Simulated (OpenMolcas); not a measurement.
# Pd⁴⁺ with 4 ligands (chloride): CASSCF and CASPT2 levels and susceptibility, part 2 of 2

Aim: the ligand-field states of Pd⁴⁺ in this surrounding, its lowest levels with spin-orbit coupling and its magnetic susceptibility.

OpenMolcas 26.06; ANO-RCC-VTZP, DKH2, active space 6 electrons in 5 orbitals (4d), orbitals: per spin and parity. Surroundings: 4 ligands (chloride) in tetrahedron coordination (Td) at 2.12 Å. Ligand basis ANO-RCC-VDZP. Earlier steps stand in the parts before.

**7. CASPT2: IPEA 0.25, imaginary shift 0.1 (closed shells correlated: 4s 4p of the metal, with ligand shells; the Frozen line counts the rest)**

Contents of a.inp:

```
>>> COPY JOB001 $Project.JobIph
&CASPT2
Multistate=5 1 2 3 4 5
NoMult
Frozen=34
IPEA=0.25
Imaginary=0.1
MaxIter=60
WThr=0.0 0.3 0.05
PrWF=0.5
NoMix
>>> COPY JOB002 $Project.JobIph
&CASPT2
Multistate=45 1 2 3 4 5 6 7 8 9 10 11 12 13 14 15 16 17 18 19 20 21 22
23 24 25 26 27 28 29 30 31 32 33 34 35 36 37 38 39 40 41 42 43 44 45
NoMult
Frozen=34
IPEA=0.25
Imaginary=0.1
MaxIter=60
WThr=0.0 0.3 0.05
PrWF=0.5
NoMix
>>> COPY JOB003 $Project.JobIph
&CASPT2
Multistate=50 1 2 3 4 5 6 7 8 9 10 11 12 13 14 15 16 17 18 19 20 21 22
23 24 25 26 27 28 29 30 31 32 33 34 35 36 37 38 39 40 41 42 43 44 45 46
47 48 49 50
NoMult
Frozen=34
IPEA=0.25
Imaginary=0.1
MaxIter=60
WThr=0.0 0.3 0.05
PrWF=0.5
NoMix
```

The run is started by

```bash
OMP_NUM_THREADS=1 MOLCAS_MEM=2457 MOLCAS_PROJECT=a pymolcas a.inp > a.log
```

Log:

```text
Orbital specifications:
      -----------------------

      Symmetry species                           1
                                                 a
      Frozen orbitals                           34
      Inactive orbitals                         20
      Active orbitals                            5
      Secondary orbitals                        81
      Deleted orbitals                           0
      Number of basis functions                140
Type of calculation                        SS-CASPT2
      Fock operator                              state-specific
      IPEA shift                                 0.25
      Real shift                                 0.00
      Imaginary shift                            0.10
      The input orbitals will be transformed to quasi-canonical
Reference energy:       -6885.4896224250
      E2 (Non-variational):      -1.3941877452
      Shift correction:          -0.0028591067
      E2 (Variational):          -1.3970468519
      Total energy:           -6886.8866692769
      Residual norm:              0.0000004842
      Reference weight:           0.66017
      Contributions to the CASPT2 correlation energy
      Active & Virtual Only:         -0.0550040295
      One Inactive Excited:          -0.4390063929
      Two Inactive Excited:          -0.9001773229
Reference energy:       -6885.4896224249
      E2 (Non-variational):      -1.3941730108
      Shift correction:          -0.0028582040
      E2 (Variational):          -1.3970312148
      Total energy:           -6886.8866536397
      Residual norm:              0.0000004747
      Reference weight:           0.66018
      Contributions to the CASPT2 correlation energy
      Active & Virtual Only:         -0.0549909937
      One Inactive Excited:          -0.4390077128
      Two Inactive Excited:          -0.9001743043
::    CASPT2 Root  1     Total energy:  -6886.88666928
::    CASPT2 Root  2     Total energy:  -6886.88665364
::    CASPT2 Root  3     Total energy:  -6886.83543599
::    CASPT2 Root  4     Total energy:  -6886.83596203
::    CASPT2 Root  5     Total energy:  -6886.83534044
Orbital specifications:
      -----------------------

      Symmetry species                           1
                                                 a
      Frozen orbitals                           34
      Inactive orbitals                         20
      Active orbitals                            5
      Secondary orbitals                        81
      Deleted orbitals                           0
      Number of basis functions                140
Type of calculation                        SS-CASPT2
      Fock operator                              state-specific
      IPEA shift                                 0.25
      Real shift                                 0.00
      Imaginary shift                            0.10
      The input orbitals will be transformed to quasi-canonical
Reference energy:       -6885.5024381000
      E2 (Non-variational):      -1.4052439571
      Shift correction:          -0.0028398315
      E2 (Variational):          -1.4080837886
      Total energy:           -6886.9105218886
      Residual norm:              0.0000002638
      Reference weight:           0.65994
      Contributions to the CASPT2 correlation energy
      Active & Virtual Only:         -0.0531236653
      One Inactive Excited:          -0.4346544665
      Two Inactive Excited:          -0.9174658254
Reference energy:       -6885.5024380999
      E2 (Non-variational):      -1.4052266387
      Shift correction:          -0.0028405817
      E2 (Variational):          -1.4080672204
      Total energy:           -6886.9105053203
      Residual norm:              0.0000002666
      Reference weight:           0.65994
      Contributions to the CASPT2 correlation energy
      Active & Virtual Only:         -0.0531180375
      One Inactive Excited:          -0.4346332365
      Two Inactive Excited:          -0.9174753647
::    CASPT2 Root  1     Total energy:  -6886.91052189
::    CASPT2 Root  2     Total energy:  -6886.91050532
::    CASPT2 Root  3     Total energy:  -6886.91075307
::    CASPT2 Root  4     Total energy:  -6886.88548540
::    CASPT2 Root  5     Total energy:  -6886.88487036
::    CASPT2 Root  6     Total energy:  -6886.88596671
::    CASPT2 Root  7     Total energy:  -6886.88129183
::    CASPT2 Root  8     Total energy:  -6886.88131318
::    CASPT2 Root  9     Total energy:  -6886.88525373
::    CASPT2 Root 10     Total energy:  -6886.88459160
::    CASPT2 Root 11     Total energy:  -6886.88547891
::    CASPT2 Root 12     Total energy:  -6886.87305009
::    CASPT2 Root 13     Total energy:  -6886.87656169
::    CASPT2 Root 14     Total energy:  -6886.86739234
::    CASPT2 Root 15     Total energy:  -6886.86829484
::    CASPT2 Root 16     Total energy:  -6886.86345643
::    CASPT2 Root 17     Total energy:  -6886.86372458
::    CASPT2 Root 18     Total energy:  -6886.86424190
::    CASPT2 Root 19     Total energy:  -6886.86659098
::    CASPT2 Root 20     Total energy:  -6886.86629662
::    CASPT2 Root 21     Total energy:  -6886.86636385
::    CASPT2 Root 22     Total energy:  -6886.83140324
::    CASPT2 Root 23     Total energy:  -6886.82924020
::    CASPT2 Root 24     Total energy:  -6886.83175599
::    CASPT2 Root 25     Total energy:  -6886.83194408
::    CASPT2 Root 26     Total energy:  -6886.83132619
::    CASPT2 Root 27     Total energy:  -6886.83177941
::    CASPT2 Root 28     Total energy:  -6886.84294234
::    CASPT2 Root 29     Total energy:  -6886.84263273
::    CASPT2 Root 30     Total energy:  -6886.83054121
Orbital specifications:
      -----------------------

      Symmetry species                           1
                                                 a
      Frozen orbitals                           34
      Inactive orbitals                         20
      Active orbitals                            5
      Secondary orbitals                        81
      Deleted orbitals                           0
      Number of basis functions                140
Type of calculation                        SS-CASPT2
      Fock operator                              state-specific
      IPEA shift                                 0.25
      Real shift                                 0.00
      Imaginary shift                            0.10
      The input orbitals will be transformed to quasi-canonical
Reference energy:       -6885.4876035065
      E2 (Non-variational):      -1.4194579726
      Shift correction:          -0.0031453731
      E2 (Variational):          -1.4226033457
      Total energy:           -6886.9102068523
      Residual norm:              0.0000001364
      Reference weight:           0.65087
      Contributions to the CASPT2 correlation energy
      Active & Virtual Only:         -0.0511548336
      One Inactive Excited:          -0.4380999998
      Two Inactive Excited:          -0.9302031392
Reference energy:       -6885.4876035063
      E2 (Non-variational):      -1.4185515129
      Shift correction:          -0.0031688888
      E2 (Variational):          -1.4217204016
      Total energy:           -6886.9093239080
      Residual norm:              0.0000001751
      Reference weight:           0.65129
      Contributions to the CASPT2 correlation energy
      Active & Virtual Only:         -0.0510937041
      One Inactive Excited:          -0.4374954315
      Two Inactive Excited:          -0.9299623772
::    CASPT2 Root  1     Total energy:  -6886.91020685
::    CASPT2 Root  2     Total energy:  -6886.90932391
::    CASPT2 Root  3     Total energy:  -6886.90268420
::    CASPT2 Root  4     Total energy:  -6886.90380800
::    CASPT2 Root  5     Total energy:  -6886.90393428
::    CASPT2 Root  6     Total energy:  -6886.89696423
::    CASPT2 Root  7     Total energy:  -6886.88356892
::    CASPT2 Root  8     Total energy:  -6886.88273674
::    CASPT2 Root  9     Total energy:  -6886.88298740
::    CASPT2 Root 10     Total energy:  -6886.87655357
::    CASPT2 Root 11     Total energy:  -6886.87737484
::    CASPT2 Root 12     Total energy:  -6886.88401967
::    CASPT2 Root 13     Total energy:  -6886.88024160
::    CASPT2 Root 14     Total energy:  -6886.88225941
::    CASPT2 Root 15     Total energy:  -6886.87748344
::    CASPT2 Root 16     Total energy:  -6886.86081400
::    CASPT2 Root 17     Total energy:  -6886.86533583
::    CASPT2 Root 18     Total energy:  -6886.85894489
::    CASPT2 Root 19     Total energy:  -6886.85695501
::    CASPT2 Root 20     Total energy:  -6886.85728980
::    CASPT2 Root 21     Total energy:  -6886.85755576
::    CASPT2 Root 22     Total energy:  -6886.85298943
::    CASPT2 Root 23     Total energy:  -6886.83780892
::    CASPT2 Root 24     Total energy:  -6886.83749565
::    CASPT2 Root 25     Total energy:  -6886.83466813
::    CASPT2 Root 26     Total energy:  -6886.84293223
::    CASPT2 Root 27     Total energy:  -6886.84477171
::    CASPT2 Root 28     Total energy:  -6886.84222714
::    CASPT2 Root 29     Total energy:  -6886.82944028
::    CASPT2 Root 30     Total energy:  -6886.84078335
```

This run: 15 min of run time, 1 thread of Arm Neoverse V1, shared host.

SS-CASPT2: lowest energy less the reference's lowest, -1.4082 hartree; reference weights 0.562 to 0.660, a spread that points to intruder states, a small active space or orbitals unfit for some roots.

States without spin-orbit coupling:

```
  state  degeneracy  E (cm-1)
    3T1           3         0
     1E           2       182
singlet           3      1562
singlet           1      2991
     5E           2      5252
triplet           3      5520
triplet           3      5593
singlet           3      6035
     3E           2      6429
singlet           3      6595
     1E           2      6743
triplet           1      7469
singlet           1      7471
triplet           1      8240
     3E           2      9383
triplet           3      9696
triplet           3     10268
singlet           3     10731
singlet           3     11704
singlet           1     12643
triplet           1     14726
singlet           3     14767
     3E           2     14882
singlet           3     15616
```

With spin-orbit coupling:

```csv
E (cm-1),Degeneracy,2S+1
0,2,3
46,3,3
99,1,3
220,3,3
410,2,1
1740,3,1
3410,1,1
5650,1,5
5670,3,5
5700,2,3
5710,3,5
5750,1,5
5890,3,3
5920,2,5
6030,1,3
6090,3,3
6120,3,3
6210,2,3
6280,3,3
6490,3,1
6620,1,3
6770,3,3
6970,3,3
7230,2,1
```

Powder χT (cm³ K/mol): 0.05 at 2 K, 0.13 at 5 K, 0.27 at 10 K, 0.50 at 20 K, 0.79 at 50 K, 0.92 at 100 K, 0.97 at 150 K, 0.99 at 200 K, 0.99 at 250 K, 1.00 at 300 K.

**8. The methods side by side**

A. CASSCF
B. SS-CASPT2, IPEA 0.25, imaginary shift 0.1 (closed shells correlated: 4s 4p of the metal, with ligand shells; the Frozen line counts the rest)

```
method  ground state  first state of that spin (cm-1)  first gap with spin-orbit (cm-1)  χT at 300 K
     A           3T1                    triplet 12180                              55.6         1.15
     B           3T1                     triplet 5520                              45.8         1.00
```

**9. Summary of results**

The summary covers parts 1 to 2.

```
                                            quantity                                                                                                                                          value
                                              method  SS-CASPT2, IPEA 0.25, imaginary shift 0.1 (closed shells correlated: 4s 4p of the metal, with ligand shells; the Frozen line counts the rest)
                              spin-free ground state                                                                                                                3T1, 3-fold in its orbital part
first state of the same spin within the active space                                                                                                                           triplet at 5520 cm⁻¹
                                        lowest level                                                                                                                   2-fold, g = 0.00, 0.00, 0.00
                                          next level                                                                                                                                      45.8 cm⁻¹
                                         χT at 300 K                                                                                                                                 1.00 cm³ K/mol
                           effective moment at 300 K                                                                                                                                        2.82 μB
```

Cost by method:

```
                                              method  time of its own steps  time with the reference
                                           A. CASSCF                2.2 min                  2.2 min
B. SS-CASPT2, IPEA 0.25, imaginary shift 0.1, +4s 4p                 15 min                   17 min
```

Times are of one thread on a shared host.

The spin-free ground state (3T1) is 3-fold and has less than the highest spin computed. χT at 300 K is 1.00, against 1.00 cm³ K/mol for the spin alone; near agreement at one temperature doesn't show that the orbital moment is quenched. CASPT2 does not keep the components of a term degenerate, and the means are used. Reference weights range from 0.56 to 0.66, which points to intruder states or a small active space for some roots. The bonds are covalent and no ligand orbital is active, so the numbers are rough.
